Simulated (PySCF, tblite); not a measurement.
# C3H8O2SSi: geometry, infrared bands and NMR shifts

Aim: predict the infrared bands and NMR shifts of C3H8O2SSi (`CS[SiH]1OCCO1`).

The runs use tblite 0.8.0 and PySCF 2.14.0, with density-fitted response routines of our own; the level of theory stands in each step. All values are computed, except where a source is named. Atoms count from 0, in the outputs and in this text.

## Step 1: The starting structure

15 atoms, charge 0, multiplicity 1; geometry from: force field or distance geometry start.

Bonds of the start (Å): C0–S1 1.82, S1–Si2 2.11, Si2–O3 1.69, O3–C4 1.45, C4–C5 1.54, C5–O6 1.44, O6–Si2 1.67, C0–H7 1.10, C0–H8 1.09, C0–H9 1.10, Si2–H10 1.48, C4–H11 1.09, C4–H12 1.10, C5–H13 1.09, C5–H14 1.09.

## Step 2: Optimising the geometry with GFN2-xTB

Job settings and geometry (Å):

```
{"job": {"kind": "relax", "xc": "GFN2-xTB", "basis": "xTB"}, "charge": 0, "multiplicity": 1}
C      2.877800     0.325800     0.815300
S      1.395200     1.377100     0.885100
Si     0.163400     0.562000    -0.621600
O     -1.381700     1.225200    -0.501200
C     -2.195800     0.236500     0.179800
C     -1.638500    -1.140300    -0.208400
O     -0.200200    -1.020200    -0.236000
H      3.597200     0.673200     1.568300
H      3.345100     0.389300    -0.167900
H      2.614000    -0.715100     1.035600
H      0.707100     0.686000    -1.991000
H     -2.139300     0.406600     1.256900
H     -3.243500     0.348900    -0.128700
H     -1.927300    -1.909000     0.511800
H     -1.977900    -1.438100    -1.200900
```

Command:

```sh
> OMP_NUM_THREADS=1 python probes_run.py task.json out
```

The driver reads the jobs from task.json and runs them one after another.

Output:

```text
step      E/eV     max force
  0    -645.28067    1.752
  1    -645.37428    0.873
  2    -645.40550    0.326
  3    -645.41348    0.321
  4    -645.42460    0.235
  5    -645.42900    0.192
  6    -645.43565    0.155
  7    -645.43813    0.116
  8    -645.43979    0.120
  9    -645.44118    0.109
 10    -645.44317    0.137
 11    -645.44522    0.132
 12    -645.44717    0.101
 13    -645.44902    0.113
 14    -645.45127    0.138
 15    -645.45379    0.177
 16    -645.45585    0.133
 17    -645.45746    0.101
 18    -645.45931    0.115
 19    -645.46220    0.226
 20    -645.46658    0.314
 21    -645.47192    0.299
 22    -645.47651    0.161
 23    -645.47944    0.195
 24    -645.48201    0.196
 25    -645.48442    0.146
 26    -645.48597    0.088
 27    -645.48679    0.087
 28    -645.48686    0.146
 29    -645.48795    0.107
 30    -645.48865    0.059
 31    -645.48957    0.059
 32    -645.49021    0.073
 33    -645.49086    0.084
 34    -645.49154    0.072
 35    -645.49221    0.059
 36    -645.49267    0.047
 37    -645.49295    0.040
 38    -645.49313    0.032
 39    -645.49328    0.032
 40    -645.49341    0.032
 41    -645.49352    0.026
 42    -645.49365    0.028
 43    -645.49381    0.041
 44    -645.49402    0.056
 45    -645.49427    0.058
 46    -645.49452    0.039
 47    -645.49476    0.042
 48    -645.49498    0.037
 49    -645.49518    0.045
 50    -645.49537    0.038
 51    -645.49554    0.028
 52    -645.49569    0.026
 53    -645.49582    0.028
 54    -645.49594    0.029
 55    -645.49605    0.026
 56    -645.49614    0.024
 57    -645.49621    0.021
 58    -645.49627    0.019
 59    -645.49632    0.016
 60    -645.49636    0.013
 61    -645.49639    0.013
 62    -645.49642    0.016
 63    -645.49646    0.017
 64    -645.49653    0.022
 65    -645.49662    0.026
 66    -645.49675    0.034
 67    -645.49693    0.036
 68    -645.49716    0.042
 69    -645.49741    0.047
 70    -645.49767    0.042
 71    -645.49794    0.039
 72    -645.49822    0.044
 73    -645.49849    0.041
 74    -645.49874    0.039
 75    -645.49898    0.041
 76    -645.49922    0.039
 77    -645.49951    0.052
 78    -645.49987    0.047
 79    -645.50019    0.064
 80    -645.50061    0.055
 81    -645.50103    0.037
 82    -645.50132    0.079
 83    -645.50160    0.041
 84    -645.50184    0.025
 85    -645.50185    0.072
 86    -645.50214    0.033
 87    -645.50220    0.031
 88    -645.50241    0.040
 89    -645.50252    0.024
 90    -645.50264    0.024
 91    -645.50269    0.021
 92    -645.50275    0.014
 93    -645.50280    0.013
 94    -645.50283    0.011
 95    -645.50284    0.010
 96    -645.50286    0.010
```

The steps of the relaxation: (not every step is listed)

| step | energy from step 0 (eV) | largest force (eV/Å) |
| --- | --- | --- |
| 0 | 0.0000 | 1.7516 |
| 1 | -0.0936 | 0.8734 |
| 2 | -0.1248 | 0.3256 |
| 3 | -0.1328 | 0.3209 |
| 4 | -0.1439 | 0.2348 |
| 5 | -0.1483 | 0.1921 |
| 6 | -0.1550 | 0.1548 |
| 7 | -0.1575 | 0.1162 |
| 8 | -0.1591 | 0.1200 |
| 16 | -0.1752 | 0.1327 |
| 24 | -0.2013 | 0.1965 |
| 32 | -0.2095 | 0.0726 |
| 40 | -0.2127 | 0.0319 |
| 48 | -0.2143 | 0.0372 |
| 56 | -0.2155 | 0.0237 |
| 64 | -0.2159 | 0.0217 |
| 72 | -0.2175 | 0.0436 |
| 80 | -0.2199 | 0.0548 |
| 88 | -0.2217 | 0.0396 |
| 91 | -0.2220 | 0.0210 |
| 92 | -0.2221 | 0.0143 |
| 93 | -0.2221 | 0.0127 |
| 94 | -0.2222 | 0.0111 |
| 95 | -0.2222 | 0.0100 |
| 96 | -0.2222 | 0.0102 |

Distances of close pairs at the start and the end, largest changes first:

| bond | before (Å) | after (Å) | change (Å) |
| --- | --- | --- | --- |
| Si2–O3 | 1.686 | 1.627 | -0.058 |
| O3–C4 | 1.451 | 1.396 | -0.054 |
| C5–O6 | 1.444 | 1.398 | -0.045 |
| Si2–O6 | 1.669 | 1.635 | -0.034 |
| Si2–H10 | 1.479 | 1.457 | -0.021 |
| C0–H7 | 1.098 | 1.084 | -0.014 |
| C0–H9 | 1.096 | 1.084 | -0.012 |
| C4–C5 | 1.535 | 1.546 | +0.010 |

The final coordinates are the input of the step that follows.

## Step 3: Infrared spectrum with GFN2-xTB

Job settings and geometry (Å):

```
{"job": {"kind": "ir", "xc": "GFN2-xTB", "basis": "xTB"}, "charge": 0, "multiplicity": 1}
C      3.031802     0.357067     0.630676
S      1.545188     1.227364     1.220375
Si     0.177374     0.494469    -0.218472
O     -1.282522     1.202549    -0.094037
C     -2.310970     0.261245    -0.013776
C     -1.697535    -1.154750    -0.099189
O     -0.310489    -1.044405     0.040111
H      3.857090     0.690091     1.249980
H      3.215191     0.616202    -0.406328
H      2.891387    -0.712726     0.737692
H      0.710180     0.642130    -1.566715
H     -2.836300     0.408760     0.933584
H     -3.006668     0.434508    -0.838408
H     -2.072761    -1.806421     0.692172
H     -1.915380    -1.608092    -1.070669
```

Output:

```text
mode    cm-1     km/mol
  1     -20.7      1.63
  2      32.9      3.17
  3      94.0      4.74
  4     110.8      0.65
  5     140.3      0.52
  6     201.4      1.60
  7     239.9     31.37
  8     455.1     50.55
  9     581.2     37.62
 10     613.5     40.51
 11     672.7      6.93
 12     729.1      2.55
 13     749.1    274.79
 14     823.2    215.36
 15     853.0    135.81
 16     859.8     35.01
 17     946.6      0.47
 18     960.2     19.12
 19     963.7     30.07
 20    1096.1     12.52
 21    1098.1     36.52
 22    1119.1    261.30
 23    1198.4      3.52
 24    1199.0      2.39
 25    1302.0      7.93
 26    1313.8      1.56
 27    1318.8      1.95
 28    1453.4      5.24
 29    1457.4      8.01
 30    1471.8      0.41
 31    1490.3      0.04
 32    2307.5    232.16
 33    2929.4      9.58
 34    2945.7     68.62
 35    2959.7     39.48
 36    2972.5     35.02
 37    3041.4      6.70
 38    3049.0      7.12
 39    3066.5      1.35
```

Which atoms move in the most intense modes:

| cm⁻¹ | km/mol | atoms |
| --- | --- | --- |
| 455 | 50.5 | Si2 38 %, S1 19 %, O3 14 %, O6 14 % |
| 614 | 40.5 | H10 83 % |
| 749 | 274.8 | H10 85 % |
| 823 | 215.4 | O6 37 %, Si2 35 % |
| 853 | 135.8 | O3 35 %, Si2 31 %, O6 13 % |
| 1119 | 261.3 | C4 39 %, O3 29 %, C5 17 % |
| 2308 | 232.2 | H10 97 % |
| 2946 | 68.6 | H11 45 %, H14 27 %, H12 19 % |

## Step 4: Shielding tensors: PBE0/pcSseg-1

Same as in step 3 but for these lines:

```diff
@@ -1,2 +1,2 @@
-{"job": {"kind": "ir", "xc": "GFN2-xTB", "basis": "xTB"}, "charge": 0, "multiplicity": 1}
+{"job": {"kind": "nmr", "xc": "PBE0", "basis": "pcSseg-1"}, "charge": 0, "multiplicity": 1}
 C      3.031802     0.357067     0.630676
```

Level: GIAO PBE0/pcSseg-1 NMR shielding, non-relativistic, gas phase.

Output:

```text
coarse grid: 13640 points
cycle   1  E = -956.5277498773  dE =  1.079e+00  |g| = 8.716e-01  |ddm| = 3.522e+00
cycle   2  E = -956.3670249885  dE =  1.607e-01  |g| = 1.291e+00  |ddm| = 1.726e+00
cycle   3  E = -956.6622572413  dE = -2.952e-01  |g| = 7.659e-02  |ddm| = 1.123e+00
cycle   4  E = -956.6632877053  dE = -1.030e-03  |g| = 3.210e-02  |ddm| = 1.019e-01
cycle   5  E = -956.6635366554  dE = -2.490e-04  |g| = 7.067e-03  |ddm| = 4.393e-02
cycle   6  E = -956.6635492547  dE = -1.260e-05  |g| = 1.589e-03  |ddm| = 9.329e-03
cycle   7  E = -956.6635498685  dE = -6.137e-07  |g| = 4.560e-04  |ddm| = 2.033e-03
final grid: 122688 points
cycle   8  E = -956.7278717295  dE = -2.260e-05  |g| = 1.232e-02  |ddm| = 2.231e-02
cycle   9  E = -956.7278443097  dE =  2.742e-05  |g| = 1.732e-02  |ddm| = 1.829e-02
cycle  10  E = -956.7278998961  dE = -5.559e-05  |g| = 1.114e-03  |ddm| = 1.147e-02
cycle  11  E = -956.7279001521  dE = -2.560e-07  |g| = 1.950e-04  |ddm| = 1.159e-03
cycle  12  E = -956.7279001609  dE = -8.853e-09  |g| = 5.121e-05  |ddm| = 2.439e-04
cycle  13  E = -956.7279001615  dE = -5.525e-10  |g| = 2.266e-05  |ddm| = 6.886e-05
converged SCF energy = -956.7279001615

GIAO shielding tensors (ppm)
atom      isotropic    diamagn.    paramagn.     s11        s22        s33       span
  0 C      178.088     251.902     -73.814    168.993    172.585    192.685     23.692
  1 S      654.651    1059.939    -405.288    597.352    620.658    745.942    148.590
  2 Si     338.418     881.529    -543.111    285.256    354.570    375.427     90.170
  3 O      297.653     397.358     -99.706    243.807    281.388    367.763    123.956
  4 C      122.283     243.737    -121.454     91.001    109.580    166.268     75.268
  5 C      121.978     242.862    -120.884     88.061    111.413    166.459     78.398
  6 O      286.933     399.499    -112.567    232.195    279.513    349.090    116.895
  7 H       29.665      28.400       1.266     23.980     26.750     38.266     14.286
  8 H       29.752      30.245      -0.494     24.203     27.702     37.351     13.148
  9 H       29.675      31.050      -1.375     22.987     28.590     37.447     14.460
 10 H       26.443      31.156      -4.713     22.362     24.563     32.404     10.042
 11 H       27.430      28.350      -0.920     22.723     25.403     34.163     11.440
 12 H       27.530      27.815      -0.285     23.196     25.530     33.864     10.668
 13 H       27.333      28.244      -0.912     23.044     25.396     33.558     10.515
 14 H       27.502      28.759      -1.256     22.540     25.628     34.339     11.798
```

Wall time 21 s (1 thread of Arm Neoverse V2, shared host); peak memory 0.78 GiB.

Shifts follow as δ = σ(reference) − σ, with reference shieldings (ppm) from runs at the same level and on the same kind of geometry: ¹H TMS 31.72, ¹³C TMS 186.9, ²⁹Si TMS 349.2, ¹⁷O H2O 336.1, ³³S CS2 504. The references are single molecules in the gas phase, so shifts against H2O, NH3 or PH3 are not on the usual liquid scales. Atoms listed in one row are averaged.

| atoms | environment | σ (ppm) | δ (ppm) | δ scaled to CDCl3 |
| --- | --- | --- | --- | --- |
| C4, C5 | sp3 CH2 bonded to O | 122.1 | 64.8 | 61.3 |
| C0 | methyl carbon bonded to S | 178.1 | 8.8 | 2.3 |
| H10 | hydrogen on a silicon bonded to 2 O, S, in a 5-membered ring | 26.44 | 5.27 | – |
| H11, H13 | hydrogen on an sp3 CH2 bonded to O | 27.38 | 4.34 | 4.19 |
| H12, H14 | hydrogen on an sp3 CH2 bonded to O | 27.52 | 4.20 | 4.07 |
| H7, H8, H9 | hydrogen on a methyl carbon bonded to S | 29.70 | 2.02 | 2.01 |
| S1 | sulfur bonded to C, Si | 655 | -151 | – |
| Si2 | silicon bonded to 2 O, S, H, in a 5-membered ring | 338.4 | 10.7 | – |
| O3, O6 | oxygen bonded to C, Si, in a 5-membered ring | 292.3 | 43.8 | – |

The scaled column applies a straight-line fit of computed shieldings to shifts measured in CDCl3, with any fitted terms for Cl, Br or S neighbours (root-mean-square error 0.16 ppm for H, 1.9 ppm for C).

The run also stored atomic charges by several schemes (e):

| atoms | Mulliken | IAO | Hirshfeld | ESP fit |
| --- | --- | --- | --- | --- |
| C0 | -0.42 | -0.50 | -0.11 | -0.40 |
| S1 | -0.29 | -0.18 | -0.09 | -0.25 |
| Si2 | 1.01 | 1.23 | 0.42 | 0.72 |
| O3, O6 | -0.61 | -0.65 | -0.24 | -0.44 |
| C4, C5 | 0.04 | -0.07 | 0.00 | 0.12 |

Mayer bond orders: C0–S1 0.99, S1–Si2 1.01, Si2–O3 1.01, O3–C4 0.89, C4–C5 1.03, C5–O6 0.89, O6–Si2 0.99.

Ring of atoms Si2, O3, C4, C5, O6: NICS(0) -7.3, NICS(1) -2.4, NICS(1)zz -5.0 ppm.

## Step 5: Summary of results

| quantity | value |
| --- | --- |
| strongest single infrared mode (GFN2-xTB) | 749 cm⁻¹, 275 km/mol |
| zero-point energy (GFN2-xTB) | 69.8 kcal/mol |
| ¹³C shifts against TMS (PBE0/pcSseg-1) | 64.8, 8.8 ppm |
| ¹H shifts against TMS (PBE0/pcSseg-1) | 5.27, 4.34, 4.20, 2.02 ppm |
| ³³S shifts against CS2 (PBE0/pcSseg-1) | -151 ppm |
| ²⁹Si shifts against TMS (PBE0/pcSseg-1) | 10.7 ppm |
| ¹⁷O shifts against H2O (PBE0/pcSseg-1) | 43.8 ppm |

**Reading.** The optimisation took 96 steps and gained 0.222 eV; among the bonded pairs, Si2–O3 changed most, from 1.686 to 1.627 Å. The lowest mode is imaginary (21i cm⁻¹), so the xTB geometry is not a minimum. The strongest single mode, at 749 cm⁻¹, moves mainly H10. Unscaled tight-binding wavenumbers are off by several per cent, some by more. Its intensities can rank the bands wrongly. At PBE0/pcSseg-1: The widest tensor belongs to S1: span 149 ppm, with a paramagnetic part of -405 ppm.
